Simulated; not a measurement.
Turn this script for the DFT code, driven from Python into the input file that the command-line program reads.

`bh5o2site_opt.py`
```python
# -*- coding: utf-8 -*-
import dft as az
import numpy as np

SETTINGS = {
    'basis_set': 'def2-SVP',
    'functional': 'r2SCAN',
}


def main():
    geometry_ang = [
        ('B', (-0.5221, 1.4087, 0.9936)),
        ('O', (0.2585, 0.3015, 1.3332)),
        ('Si', (0.0839, -0.8023, 0.0107)),
        ('O', (0.7493, -2.3343, 0.5283)),
        ('Te', (1.5026, -0.0444, -1.9165)),
        ('H', (-0.0991, 2.3892, 0.4074)),
        ('H', (-1.6745, 1.495, 1.3275)),
        ('H', (-1.2494, -0.9145, -0.4094)),
        ('H', (0.5387, -2.915, -0.211)),
        ('H', (0.4952, 1.3649, -2.0608)),
    ]
    bh5o2site = az.Crystal.molecule()
    for symbol, xyz in geometry_ang:
        bh5o2site = bh5o2site.atom(symbol, xyz)

    base = bh5o2site.calculation().basis(gaussian=SETTINGS['basis_set']).functional(SETTINGS['functional'])
    symbols = [site.symbol for site in bh5o2site.cartesian_sites]
    start = np.array([site.position_ang for site in bh5o2site.cartesian_sites], dtype=float)
    def progress(event):
        if event['event'] == 'relax_step':
            row = event['data']
            print(f'step {row["step"]:3d}  E = {row["lagrangian_ev"]:.6f} eV  max force {row["allowed_force_max_ev_ang"]:.4f} eV/A')


    summary = base.relax(force_tolerance=0.02).session().plan().execute(on_event=progress).report
    end = np.array(summary['positions_ang'])

    print('reference energy %16.6f eV' % summary['reference_energy_ev'])
    print('total energy     %16.6f eV' % summary['free_energy_ev'])
    print('occupied (up, down):', summary['n_occupied'], ' virtual:', summary['n_virtual'], ' frozen:', summary['n_frozen'])

    print('final positions (A) and the move of each atom')
    for symbol, xyz, old in zip(symbols, end, start):
        print(f'{symbol:2s} {xyz[0]:10.5f} {xyz[1]:10.5f} {xyz[2]:10.5f}   {np.linalg.norm(xyz - old):7.4f}')
    with open('bh5o2site_opt.xyz', 'w') as handle:
        handle.write(f'{len(symbols)}\nrelaxed BH5O2SiTe\n')
        handle.writelines(f'{s:2s} {x:11.6f} {y:11.6f} {z:11.6f}\n' for s, (x, y, z) in zip(symbols, end))


if __name__ == '__main__':
    main()
```

```console
$ python bh5o2site_opt.py
step   1  E = -20018.374571 eV  max force 3.4903 eV/A
step   2  E = -20018.697180 eV  max force 1.8385 eV/A
step   3  E = -20018.887079 eV  max force 1.1757 eV/A
step   4  E = -20019.087413 eV  max force 0.3195 eV/A
step   5  E = -20019.173418 eV  max force 0.3505 eV/A
step   6  E = -20019.238170 eV  max force 0.6543 eV/A
step   7  E = -20019.320237 eV  max force 0.2949 eV/A
step   8  E = -20019.366178 eV  max force 0.2435 eV/A
step   9  E = -20019.377337 eV  max force 0.2063 eV/A
step  10  E = -20019.372717 eV  max force 0.4173 eV/A
step  11  E = -20019.380697 eV  max force 0.0950 eV/A
step  12  E = -20019.376496 eV  max force 0.4830 eV/A
step  13  E = -20019.382805 eV  max force 0.0385 eV/A
step  14  E = -20019.383679 eV  max force 0.0145 eV/A
step  15  E = -20019.384193 eV  max force 0.0807 eV/A
step  16  E = -20019.383577 eV  max force 0.0977 eV/A
step  17  E = -20019.384546 eV  max force 0.0291 eV/A
step  18  E = -20019.384520 eV  max force 0.0367 eV/A
step  19  E = -20019.384707 eV  max force 0.0104 eV/A
step  20  E = -20019.384857 eV  max force 0.0129 eV/A
step  21  E = -20019.385135 eV  max force 0.0177 eV/A
reference energy    -20019.385146 eV
total energy        -20019.385146 eV
occupied (up, down): [32, 32]  virtual: [79, 79]  frozen: 0
final positions (A) and the move of each atom
B    -0.59469    1.48489    1.36125    0.3824
O    -0.72244    0.22161    0.89679    1.0766
Si   -0.11086   -0.77750   -0.28623    0.3560
O     0.52914   -2.04025    0.56809    0.3695
Te    1.69890    0.23381   -1.70631    0.4001
H     0.16772    2.26051    0.82389    0.5111
H    -1.26694    1.79837    2.31667    1.1120
H    -1.25660   -1.14763   -1.15528    0.7815
H     1.06534   -2.66862    0.06981    0.6457
H     0.57355    0.58362   -2.88568    1.1388
```

`input.yaml`:
```yaml
crystal:
  periodic: [false, false, false]
  atoms:
    - { symbol: B, position_ang: [-0.5221, 1.4087, 0.9936] }
    - { symbol: O, position_ang: [0.2585, 0.3015, 1.3332] }
    - { symbol: Si, position_ang: [0.0839, -0.8023, 0.0107] }
    - { symbol: O, position_ang: [0.7493, -2.3343, 0.5283] }
    - { symbol: Te, position_ang: [1.5026, -0.0444, -1.9165] }
    - { symbol: H, position_ang: [-0.0991, 2.3892, 0.4074] }
    - { symbol: H, position_ang: [-1.6745, 1.495, 1.3275] }
    - { symbol: H, position_ang: [-1.2494, -0.9145, -0.4094] }
    - { symbol: H, position_ang: [0.5387, -2.915, -0.211] }
    - { symbol: H, position_ang: [0.4952, 1.3649, -2.0608] }
basis:
  gaussian:
    orbitals: def2-SVP
hamiltonian:
  xc: r2scan
relax:
  f_tol: 0.02
```

Notes:
- The settings weren't tested for convergence.
- The end point is the stationary point reached from this start; no frequency run checks that it is a minimum, and the basis set is modest.
- def2 sets replace the cores of elements past krypton by effective core potentials.
- Hardware and time: 3.1 min on 1 thread of Arm Neoverse V2, with other jobs on the host, peak memory 0.25 GiB.

(A comment or docstring line of the script was reworded after the run, the code is as it ran; lines on the test bed's own set-up are left out of the output.)
